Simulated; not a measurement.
# TaHg: one candidate structure, part 2 of 3

Aim: relax TaHg from this start, CoSn type (P6/mmm, No. 191), and see where it ends.

DFT PBE, scalar-relativistic, plane waves, PAW. Earlier steps stand in the parts before.

### Step 3. A loose first relaxation

The input, input.yaml:

```yaml
crystal:
  lattice:
    - [5.5512629423, 0.0, 0.0]
    - [-2.7756314712, 4.8075347312, 0.0]
    - [0.0, 0.0, 4.4788598739]
  atoms:
    - { symbol: Ta, position: [0.5, 0.0, 0.0] }
    - { symbol: Ta, position: [0.5, 0.5, 0.0] }
    - { symbol: Ta, position: [0.0, 0.5, 0.0] }
    - { symbol: Hg, position: [0.0, 0.0, 0.0] }
    - { symbol: Hg, position: [0.3333333333, 0.6666666667, 0.5] }
    - { symbol: Hg, position: [0.6666666667, 0.3333333333, 0.5] }
basis:
  ecutwfc: 420
kpoints:
  mp_grid: { grid: [6, 6, 4] }
hamiltonian:
  xc: pbe
scf:
  occupations: { method: gaussian, width: 0.1 }
  lower_state_search: "off"
output:
  forces: true
  stress: true
  eigenvalues: true
relax:
  adjacent_minimum: "off"
  f_tol: 0.04
  max_steps: 70
  cell: { stress_tol: 0.4 }
```

On the command line:

```bash
$ dft run input.yaml --threads 1 --pin off --max-ram 2560MiB --backend cpu --events-out ev --progress --plain --runs-dir out
```

The program printed:

```text
Warning: RAYON_NUM_THREADS=1 ignored (pool sized by the plan → 1); use --threads N
Engine: dft, aarch64-unknown-linux-gnu
Pseudopotentials: kind: paw
Pseudopotential: Ta, paw, valence charge 13, recommended cutoff 420 eV (normal), Ta.paw
Pseudopotential: Hg, paw, valence charge 20, recommended cutoff 420 eV (normal), Hg.paw
Functional definition: PBE
  parameter kappa = 0.804
  parameter beta = 0.06672455060314922
  exchange = pbe_x(kappa = kappa, mu = beta*pi^2/3)
  correlation = pbe_c(beta = beta)
Crystal: 6 atoms, lattice volume = 119.531 Å³
Basis set: ecut = 420 eV, 2331 PW (Γ), exchange–correlation on 80×80×60 points (8 copies of the dense FFT grid, shifted against one another)
Bands: 60, of which v1, the nominal top of the filled ones, is band 50 counted from 1 (49 counted from 0)
Symmetry: 24 space group operations
Space group: P6/mmm (ITA 191), of the structure as read, at distance tolerance 4.9e-5 Å
k-points: 21 of 144
Non-local potential: Ta, projectors of the file, l = 0: 3, l = 1: 2, l = 2: 2, l = 3: 1
Non-local potential: Hg, projectors of the file, l = 0: 3, l = 1: 2, l = 2: 2, l = 3: 1
PAW form: soft (Blöchl's): semilocal exchange-correlation on the pseudo side does not see the compensation charge
PAW one-centre angular grid: Ta, 590 points (default); XC on 64 Gauss nodes
PAW one-centre angular grid: Hg, 590 points (default); XC on 64 Gauss nodes
Initial density: superposition of atomic densities (neutral atoms: chi_scale 0, normalization atom), corrected by the library's trained network
Initial wavefunctions: pseudopotential atomic-orbital guess
Functional: x = pbe(κ = 0.804, μ = 0.2195149727645171), c = pbe(β = 0.06672455060314922)
SCF iter   1: F=—  HF=-71232.435826 eV  |F-HF|=—  |Δ(HF+E_count)|=         —  Δρ=6.75e-3  dr2=4.79e-2  ethr=1.77e-3  ⟨swp⟩=6.1  Hψ=4125  notcnv=0  defer=1
preconditioner: auto → LDOS  [metal: Δε(μ)=0.088 eV  Ē_g=8.517 eV  σ=0.100 eV  W_gap=0.44  n_scr=32 (ndim 8)  ℏωp=24.3 eV  f_vac=0.043  D(μ)=2.36/eV (n_scr^D=8)  β→1.0]
SCF iter   2: F=—  HF=-71232.426249 eV  |F-HF|=—  |Δ(HF+E_count)|=   9.58e-3  Δρ=2.44e-3  dr2=6.19e-3  ethr=4.84e-5  ⟨swp⟩=2.0  Hψ=2193  notcnv=0  defer=15
SCF iter   3: F=—  HF=-71232.424665 eV  |F-HF|=—  |Δ(HF+E_count)|=   1.58e-3  Δρ=9.74e-4  dr2=1.01e-3  ethr=6.25e-6  ⟨swp⟩=2.2  Hψ=2131  notcnv=0  defer=15
SCF iter   4: F=—  HF=-71232.424379 eV  |F-HF|=—  |Δ(HF+E_count)|=   2.86e-4  Δρ=1.51e-4  dr2=2.83e-5  ethr=1.02e-6  ⟨swp⟩=2.0  Hψ=2049  notcnv=0  defer=15
SCF iter   5: F=—  HF=-71232.424354 eV  |F-HF|=—  |Δ(HF+E_count)|=   2.54e-5  Δρ=3.45e-5  dr2=8.86e-7  ethr=2.85e-8  ⟨swp⟩=2.0  Hψ=1707  notcnv=0  defer=15
SCF iter   6: F=-71232.424355 eV  HF=-71232.424355 eV  |F-HF|=1.77e-8  |Δ(HF+E_count)|=   9.15e-7  Δρ=6.98e-6  dr2=4.08e-8  ethr=1.01e-10  ⟨swp⟩=10.2  Hψ=5686  notcnv=0
SCF 1 converged in 6 iterations: F = -71232.424355 eV  dr2 = 4.08e-8
relax step   1: F+E_penalty+E_count = -71232.42435472 eV  Δ(F+E_penalty+E_count) = +0.000e0 eV  max|allowed force component| = 2.313e-17 eV/Å  Δτ_max = 0.0000 Å  P = +23.681 GPa  Ω = 119.531 Å³  (6 SCF iters, dr2 threshold 1.00e-7 eV, accepted)
Crystal: 6 atoms, lattice volume = 131.821 Å³
Basis set: ecut = 420 eV, 2631 PW (Γ), exchange–correlation on 80×80×60 points (8 copies of the dense FFT grid, shifted against one another)
Initial density: handed on by an earlier stage of this run
Initial wavefunctions: those handed on with the density
iter 1 solved again at ethr=1.03e-3 eV; its pass at ethr=3.10e-3 eV (dr2=1.02e0 eV) is discarded
SCF iter   1: F=—  HF=-71233.926310 eV  |F-HF|=—  |Δ(HF+E_count)|=         —  Δρ=1.57e-2  dr2=1.01e0  ethr=1.03e-3  ⟨swp⟩=1.1  Hψ=5362  notcnv=0
preconditioner: auto → LDOS  [metal: Δε(μ)=0.051 eV  Ē_g=8.341 eV  σ=0.100 eV  W_gap=0.27  n_scr=44 (ndim 8)  ℏωp=23.1 eV  f_vac=0.059  D(μ)=2.55/eV (n_scr^D=20)  β→1.0]
SCF iter   2: F=—  HF=-71233.783810 eV  |F-HF|=—  |Δ(HF+E_count)|=   1.43e-1  Δρ=1.54e-2  dr2=4.63e-1  ethr=1.02e-3  ⟨swp⟩=3.2  Hψ=2233  notcnv=0
SCF iter   3: F=—  HF=-71233.671594 eV  |F-HF|=—  |Δ(HF+E_count)|=   1.12e-1  Δρ=3.40e-3  dr2=1.71e-2  ethr=4.67e-4  ⟨swp⟩=2.0  Hψ=2119  notcnv=0  defer=82
SCF iter   4: F=—  HF=-71233.666951 eV  |F-HF|=—  |Δ(HF+E_count)|=   4.64e-3  Δρ=5.07e-4  dr2=4.16e-4  ethr=1.73e-5  ⟨swp⟩=2.0  Hψ=1937  notcnv=0  defer=82
SCF iter   5: F=—  HF=-71233.666872 eV  |F-HF|=—  |Δ(HF+E_count)|=   7.91e-5  Δρ=1.49e-4  dr2=2.27e-5  ethr=4.20e-7  ⟨swp⟩=2.0  Hψ=1712  notcnv=0  defer=82
SCF iter   6: F=—  HF=-71233.666875 eV  |F-HF|=—  |Δ(HF+E_count)|=   3.35e-6  Δρ=5.47e-5  dr2=3.17e-6  ethr=2.30e-8  ⟨swp⟩=2.0  Hψ=1992  notcnv=0  defer=82
SCF iter   7: F=-71233.666875 eV  HF=-71233.666875 eV  |F-HF|=1.17e-7  |Δ(HF+E_count)|=   1.22e-7  Δρ=1.17e-5  dr2=1.03e-7  ethr=6.06e-10  ⟨swp⟩=11.0  Hψ=5338  notcnv=0
SCF 2 converged in 7 iterations: F = -71233.666875 eV  dr2 = 1.03e-7
relax step   2: F+E_penalty+E_count = -71233.66687512 eV  Δ(F+E_penalty+E_count) = -1.243e0 eV  max|allowed force component| = 1.079e-17 eV/Å  Δτ_max = 0.0000 Å  P = +6.347 GPa  Ω = 131.821 Å³  energy of the carried Pulay correction = -4.726e-3 eV  (7 SCF iters, dr2 threshold 6.00e-7 eV, accepted)
Crystal: 6 atoms, lattice volume = 136.884 Å³
Basis set: ecut = 420 eV, 2681 PW (Γ), exchange–correlation on 80×80×60 points (8 copies of the dense FFT grid, shifted against one another)
iter 1 solved again at ethr=1.33e-4 eV; its pass at ethr=3.10e-3 eV (dr2=1.31e-1 eV) is discarded
SCF iter   1: F=—  HF=-71233.979192 eV  |F-HF|=—  |Δ(HF+E_count)|=         —  Δρ=6.19e-3  dr2=1.27e-1  ethr=1.33e-4  ⟨swp⟩=1.7  Hψ=5308  notcnv=0
preconditioner: auto → LDOS  [metal: Δε(μ)=0.075 eV  Ē_g=7.915 eV  σ=0.100 eV  W_gap=0.40  n_scr=46 (ndim 8)  ℏωp=22.7 eV  f_vac=0.064  D(μ)=3.86/eV (n_scr^D=26)  β→1.0]
SCF iter   2: F=—  HF=-71233.956576 eV  |F-HF|=—  |Δ(HF+E_count)|=   2.26e-2  Δρ=4.89e-3  dr2=3.30e-2  ethr=1.29e-4  ⟨swp⟩=2.0  Hψ=2003  notcnv=0
SCF iter   3: F=—  HF=-71233.948234 eV  |F-HF|=—  |Δ(HF+E_count)|=   8.34e-3  Δρ=1.30e-3  dr2=2.54e-3  ethr=3.33e-5  ⟨swp⟩=2.0  Hψ=2278  notcnv=0
SCF iter   4: F=—  HF=-71233.947592 eV  |F-HF|=—  |Δ(HF+E_count)|=   6.42e-4  Δρ=2.11e-4  dr2=8.65e-5  ethr=2.57e-6  ⟨swp⟩=2.0  Hψ=1688  notcnv=0
SCF iter   5: F=—  HF=-71233.947579 eV  |F-HF|=—  |Δ(HF+E_count)|=   1.34e-5  Δρ=7.62e-5  dr2=7.51e-6  ethr=8.73e-8  ⟨swp⟩=2.0  Hψ=1712  notcnv=0
SCF iter   6: F=-71233.947578 eV  HF=-71233.947578 eV  |F-HF|=1.16e-8  |Δ(HF+E_count)|=   6.99e-7  Δρ=2.06e-5  dr2=3.79e-7  ethr=6.06e-10  ⟨swp⟩=8.2  Hψ=6057  notcnv=0
SCF 3 converged in 6 iterations: F = -71233.947578 eV  dr2 = 3.79e-7
relax step   3: F+E_penalty+E_count = -71233.94757791 eV  Δ(F+E_penalty+E_count) = -2.807e-1 eV  max|allowed force component| = 4.240e-18 eV/Å  Δτ_max = 0.0000 Å  P = +1.684 GPa  Ω = 136.884 Å³  energy of the carried Pulay correction = -6.620e-3 eV  (6 SCF iters, dr2 threshold 6.00e-7 eV, accepted)
Crystal: 6 atoms, lattice volume = 139.626 Å³
Basis set: ecut = 420 eV, 2753 PW (Γ), exchange–correlation on 80×80×60 points (8 copies of the dense FFT grid, shifted against one another)
iter 1 solved again at ethr=3.42e-5 eV; its pass at ethr=3.10e-3 eV (dr2=3.38e-2 eV) is discarded
SCF iter   1: F=—  HF=-71233.998139 eV  |F-HF|=—  |Δ(HF+E_count)|=         —  Δρ=3.50e-3  dr2=3.23e-2  ethr=3.42e-5  ⟨swp⟩=2.0  Hψ=5568  notcnv=0
preconditioner: auto → LDOS  [metal: Δε(μ)=0.102 eV  Ē_g=7.764 eV  σ=0.100 eV  W_gap=0.47  n_scr=46 (ndim 8)  ℏωp=22.4 eV  f_vac=0.064  D(μ)=4.26/eV (n_scr^D=26)  β→1.0]
SCF iter   2: F=—  HF=-71233.993010 eV  |F-HF|=—  |Δ(HF+E_count)|=   5.13e-3  Δρ=2.73e-3  dr2=9.63e-3  ethr=3.26e-5  ⟨swp⟩=2.0  Hψ=2108  notcnv=0
SCF iter   3: F=—  HF=-71233.990284 eV  |F-HF|=—  |Δ(HF+E_count)|=   2.73e-3  Δρ=5.95e-4  dr2=5.35e-4  ethr=9.73e-6  ⟨swp⟩=2.0  Hψ=2109  notcnv=0
SCF iter   4: F=—  HF=-71233.990285 eV  |F-HF|=—  |Δ(HF+E_count)|=   1.11e-6  Δρ=8.71e-5  dr2=1.35e-5  ethr=5.41e-7  ⟨swp⟩=2.0  Hψ=1937  notcnv=0
SCF iter   5: F=-71233.990285 eV  HF=-71233.990285 eV  |F-HF|=2.14e-8  |Δ(HF+E_count)|=   6.37e-8  Δρ=1.41e-5  dr2=2.09e-7  ethr=6.06e-10  ⟨swp⟩=6.9  Hψ=5716  notcnv=0
SCF 4 converged in 5 iterations: F = -71233.990285 eV  dr2 = 2.09e-7
relax step   4: F+E_penalty+E_count = -71233.99028475 eV  Δ(F+E_penalty+E_count) = -4.271e-2 eV  max|allowed force component| = 1.388e-17 eV/Å  Δτ_max = 0.0000 Å  P = -0.137 GPa  Ω = 139.626 Å³  energy of the carried Pulay correction = -7.647e-3 eV  (5 SCF iters, dr2 threshold 6.00e-7 eV, accepted)
Crystal: 6 atoms, lattice volume = 139.366 Å³
iter 1 solved again at ethr=3.91e-7 eV; its pass at ethr=3.10e-3 eV (dr2=3.87e-4 eV) is discarded
SCF iter   1: F=—  HF=-71233.991600 eV  |F-HF|=—  |Δ(HF+E_count)|=         —  Δρ=4.19e-4  dr2=3.18e-4  ethr=3.91e-7  ⟨swp⟩=3.0  Hψ=5897  notcnv=0
preconditioner: auto → LDOS  [metal: Δε(μ)=0.099 eV  Ē_g=7.695 eV  σ=0.100 eV  W_gap=0.44  n_scr=46 (ndim 8)  ℏωp=22.5 eV  f_vac=0.064  D(μ)=4.22/eV (n_scr^D=26)  β→1.0]
SCF iter   2: F=—  HF=-71233.991673 eV  |F-HF|=—  |Δ(HF+E_count)|=   7.28e-5  Δρ=3.36e-4  dr2=1.47e-4  ethr=3.21e-7  ⟨swp⟩=2.0  Hψ=2130  notcnv=0
SCF iter   3: F=—  HF=-71233.991630 eV  |F-HF|=—  |Δ(HF+E_count)|=   4.33e-5  Δρ=4.90e-5  dr2=3.09e-6  ethr=1.49e-7  ⟨swp⟩=2.0  Hψ=2055  notcnv=0
SCF iter   4: F=-71233.991629 eV  HF=-71233.991629 eV  |F-HF|=3.19e-8  |Δ(HF+E_count)|=   7.14e-7  Δρ=8.69e-6  dr2=5.38e-8  ethr=6.06e-10  ⟨swp⟩=5.7  Hψ=4587  notcnv=0
SCF 5 converged in 4 iterations: F = -71233.991629 eV  dr2 = 5.38e-8
relax step   5: F+E_penalty+E_count = -71233.99162917 eV  Δ(F+E_penalty+E_count) = -1.344e-3 eV  max|allowed force component| = 2.891e-17 eV/Å  Δτ_max = 0.0000 Å  P = -0.016 GPa  Ω = 139.366 Å³  energy of the carried Pulay correction = -7.546e-3 eV  (4 SCF iters, dr2 threshold 6.00e-7 eV, accepted)
Basis set: ecut = 420 eV, 2753 PW (Γ), exchange–correlation on 80×80×72 points (8 copies of the dense FFT grid, shifted against one another)
Initial wavefunctions: pseudopotential atomic-orbital guess (no wavefunctions were taken with the density)
iter 1 solved again at ethr=7.53e-8 eV; its pass at ethr=3.10e-3 eV (dr2=7.46e-5 eV) is discarded
SCF iter   1: F=—  HF=-71233.995555 eV  |F-HF|=—  |Δ(HF+E_count)|=         —  Δρ=8.82e-4  dr2=4.36e-5  ethr=7.53e-8  ⟨swp⟩=4.0  Hψ=7930  notcnv=0
preconditioner: auto → LDOS  [metal: Δε(μ)=0.102 eV  Ē_g=7.701 eV  σ=0.100 eV  W_gap=0.45  n_scr=46 (ndim 8)  ℏωp=22.5 eV  f_vac=0.065  D(μ)=4.22/eV (n_scr^D=26)  β→1.0]
SCF iter   2: F=—  HF=-71234.005799 eV  |F-HF|=—  |Δ(HF+E_count)|=   1.02e-2  Δρ=7.07e-5  dr2=8.12e-6  ethr=4.40e-8  ⟨swp⟩=2.6  Hψ=1974  notcnv=0
SCF iter   3: F=—  HF=-71234.005802 eV  |F-HF|=—  |Δ(HF+E_count)|=   2.60e-6  Δρ=4.62e-5  dr2=2.79e-6  ethr=8.20e-9  ⟨swp⟩=2.0  Hψ=2209  notcnv=0
SCF iter   4: F=—  HF=-71234.005801 eV  |F-HF|=—  |Δ(HF+E_count)|=   1.69e-7  Δρ=4.84e-6  dr2=6.47e-8  ethr=2.82e-9  ⟨swp⟩=2.0  Hψ=2072  notcnv=0
SCF iter   5: F=—  HF=-71234.005801 eV  |F-HF|=—  |Δ(HF+E_count)|=   2.10e-8  Δρ=2.37e-6  dr2=9.40e-9  ethr=6.53e-11  ⟨swp⟩=2.0  Hψ=1758  notcnv=0
SCF iter   6: F=-71234.005801 eV  HF=-71234.005801 eV  |F-HF|=7.42e-10  |Δ(HF+E_count)|=  6.11e-10  Δρ=8.78e-7  dr2=1.08e-9  ethr=3.88e-12  ⟨swp⟩=5.8  Hψ=4498  notcnv=0
SCF 6 converged in 6 iterations: F = -71234.005801 eV  dr2 = 1.08e-9
relax step   6: F+E_penalty+E_count = -71234.00580143 eV  Δ(F+E_penalty+E_count) = -1.417e-2 eV  max|allowed force component| = 2.313e-17 eV/Å  Δτ_max = 0.0000 Å  P = +0.105 GPa  Ω = 139.366 Å³  stress off target by 2.82e-1 GPa  SCF on the basis re-selected at this cell (its energy is not comparable with the rows above)  (6 SCF iters)
basis re-selected at this cell: Δ(F+E_penalty+E_count) = -1.417e-2 eV, ΔP = +0.121 GPa vs the last step (what re-selecting the basis moved, of the pressure what is left beyond the Pulay correction that the steps carried, after the strain that the cell walked since its last selection, with what the two solves' SCF thresholds leave and, on support functions, any second-order correction that the steps lacked; it is no measure of the basis error at this ecutwfc). The dense FFT grid was sized anew with the basis: this SCF ran on 40×40×36 points, the steps before it on 40×40×30, so part of this shift can come from that change (see relax.cell in the input reference). This SCF's stress stands 2.82e-1 GPa from its target on what of the cell is left free (relax.cell.stress_tol is 4.00e-1 GPa) and its largest allowed force component is 2.31e-17 eV/Å (relax.f_tol is 4.00e-2 eV/Å): within both
SCF converged after 6 iterations
Free energy (F): -71234.005801 eV
Harris-Foulkes:  -71234.005801 eV  (|F-HF|=7.42e-10)
Internal energy: -71233.984682 eV  (E = F + TS)
E sigma→0 (E₀):  -71233.995242 eV
Entropy (-TS):   -0.021120 eV (-3.520 meV/atom)
Fermi energy:    14.444938 eV
--- Per-component energies (eV) ---
  E_band       = -1692.290814
  E_kinetic    = 2905.638746
  E_local      = -10771.516130  (includes V_loc(G=0)·N_el)
  E_nonlocal   = 252.619648
  E_hartree    = 4487.360167
  E_xc         = -1317.079698
  E_vxc        = -1399.813017  (∫ρ·V_xc dr)
  E_paw        = -55017.000661  (= ΣΔE_a)
  E_vpaw       = -1653.942883  (= ΣTr[D̂ρ^β])
  E_aug_tail   = 0.003208  (compensation charges beyond the density's cutoff)
  E_ewald      = -11774.009962
  E_smearing   = -0.021120  (= −TS)
  E_closure    = 0.000000  (closes the sum)
  Σ components = -71234.005801   (vs F -71234.005801, Δ=0.00e0)
--- Forces (eV/Å), atoms counted from 1 ---
  atom   1  Ta     0.00000000     0.00000000     0.00000000
  atom   2  Ta     0.00000000     0.00000000     0.00000000
  atom   3  Ta     0.00000000     0.00000000     0.00000000
  atom   4  Hg     0.00000000     0.00000000     0.00000000
  atom   5  Hg     0.00000000    -0.00000000     0.00000000
  atom   6  Hg    -0.00000000     0.00000000     0.00000000
  max |Σ_I F_I| component: 1.08e-29 eV/Å
--- Stress (GPa, compression-positive) ---
        0.016351       0.000000       0.000000
        0.000000       0.016351       0.000000
        0.000000       0.000000       0.282016
  P = ⅓ Tr σ = 0.1049 GPa (1.049 kbar)
--- Band table (eV; the first three rows and the last of 21) ---
  k-point 0: bands = ["-100.7565", "-100.5671", "-100.5667", "-53.3752", "-53.2914", "-53.2914", "-49.2432", "-49.2432", "-49.0273", "-49.0266", "-49.0251", "-48.9595", "-48.9595", "-48.9494", "-48.9494", "-20.3933", "-20.1093", "-20.1093", "-20.0412", "-19.8997", "-19.8997", "-19.5698", "-19.2816", "-19.2816", "5.7455", "6.5907", "6.5907", "6.9766", "7.2026", "7.2026", "7.3035", "7.3519", "7.3519", "7.4717", "7.4717", "7.5402", "7.7356", "7.7356", "7.8061", "7.8061", "9.5102", "11.5061", "11.6056", "12.5353", "12.5353", "12.7307", "14.1737", "14.2170", "14.2170", "14.7765", "14.7765", "15.3035", "15.3035", "17.4857", "18.1422", "18.1422", "18.2904", "18.2904", "19.5744", "19.9556"]
  k-point 1: bands = ["-100.7565", "-100.5671", "-100.5667", "-53.3754", "-53.2913", "-53.2913", "-49.2432", "-49.2432", "-49.0272", "-49.0265", "-49.0251", "-48.9596", "-48.9596", "-48.9494", "-48.9494", "-20.3916", "-20.1094", "-20.1094", "-20.0444", "-19.8992", "-19.8992", "-19.5698", "-19.2817", "-19.2817", "6.0789", "6.5472", "6.5472", "7.1036", "7.2337", "7.2337", "7.2395", "7.2395", "7.2595", "7.4492", "7.5339", "7.5339", "7.6686", "7.6686", "7.8868", "7.8868", "9.3677", "10.7358", "11.2625", "12.8602", "12.8602", "13.6752", "14.1151", "14.2984", "14.2984", "14.6130", "14.6130", "15.7223", "15.7223", "17.4396", "18.1320", "18.1420", "18.1420", "18.1496", "18.1496", "19.0880"]
  k-point 2: bands = ["-100.7565", "-100.5671", "-100.5667", "-53.3755", "-53.2913", "-53.2913", "-49.2432", "-49.2432", "-49.0271", "-49.0264", "-49.0251", "-48.9596", "-48.9596", "-48.9494", "-48.9494", "-20.3900", "-20.1095", "-20.1095", "-20.0477", "-19.8987", "-19.8987", "-19.5698", "-19.2819", "-19.2819", "6.3922", "6.4955", "6.4955", "7.0149", "7.1693", "7.1693", "7.2599", "7.2599", "7.2863", "7.5595", "7.5595", "7.6700", "7.6700", "7.9181", "7.9181", "8.2882", "8.3946", "10.0422", "11.1341", "13.0758", "13.0758", "13.4270", "13.9855", "13.9855", "15.7893", "15.9787", "15.9787", "16.0405", "16.0405", "16.6155", "16.6155", "17.3361", "17.3947", "18.0250", "18.0250", "18.1770"]
  k-point 20: bands = ["-100.7565", "-100.5669", "-100.5669", "-53.3339", "-53.3339", "-53.2913", "-49.2426", "-49.2426", "-49.0271", "-49.0257", "-49.0257", "-48.9604", "-48.9545", "-48.9545", "-48.9486", "-20.0103", "-20.0042", "-20.0042", "-19.9739", "-19.9739", "-19.8990", "-19.6973", "-19.6973", "-19.4037", "6.9117", "6.9836", "6.9836", "7.2104", "7.2104", "7.2120", "7.2692", "7.2692", "7.3891", "7.4299", "7.4299", "7.6091", "7.6091", "7.7084", "8.2400", "9.8107", "9.8450", "9.8450", "10.9249", "10.9249", "12.1389", "13.0883", "13.0883", "13.5300", "14.5588", "14.5588", "14.6957", "14.6957", "16.6039", "16.7089", "16.8322", "16.8322", "17.0431", "17.0901", "17.0901", "18.5587"]
--- Relaxed structure (5 steps of the walk, 5 accepted, 1 SCFs on fresh bases) ---
  F+E_penalty+E_count = -71234.00580143 eV   max|allowed force component| = 2.313e-17 eV/Å   (the final SCF, on the basis selected at the relaxed cell)
  cell:  # Å, volume = 139.3657 Å³
    - [5.667385444201718, 2.947153775980662e-11, 0.0]
    - [-2.8336927221263823, 4.908099767702108, 0.0]
    - [0.0, 0.0, 5.010255367009687]
  atoms:
    - { symbol: Ta, position: [0.5, 0.0, 0.0] }
    - { symbol: Ta, position: [0.5, 0.49999999999999994, 0.0] }
    - { symbol: Ta, position: [0.0, 0.5, 0.0] }
    - { symbol: Hg, position: [-6.401998115328418e-35, 8.012131173674393e-35, 0.0] }
    - { symbol: Hg, position: [0.33333333333333337, 0.6666666666666667, 0.5] }
    - { symbol: Hg, position: [0.6666666666666669, 0.3333333333333333, 0.5] }
```

It took 56 s on 1 thread of Arm Neoverse V2, shared host; peak memory 0.46 GiB.

Step by step:

```csv
step,energy from step 1 (eV/cell),largest force component (eV/Å),pressure (GPa),volume (Å³)
1,0.0000,0.0000,23.68,119.53
2,-1.2425,0.0000,6.35,131.82
3,-1.5232,0.0000,1.68,136.88
4,-1.5659,0.0000,-0.14,139.63
5,-1.5673,0.0000,-0.02,139.37
6,-1.5814,0.0000,0.10,139.37
```

Step 1 is the start. Step 6 repeats the geometry before it on a plane-wave basis chosen anew for that cell, so its energy need not be comparable with the rows above.

|  | before | after | change |
| --- | --- | --- | --- |
| a (Å) | 5.551 | 5.667 | +2.1 % |
| b (Å) | 5.551 | 5.667 | +2.1 % |
| c (Å) | 4.479 | 5.010 | +11.9 % |
| volume (Å³/atom) | 19.92 | 23.23 | +16.6 % |
| shortest distance (Å) | 2.754 | 2.834 | +2.9 % |
| space group (0.01 Å) | P6/mmm | P6/mmm | same |

The run keeps the 24 symmetry operations of the start, so it could not have lowered the symmetry.

(Part 2 of 3 ends here.)
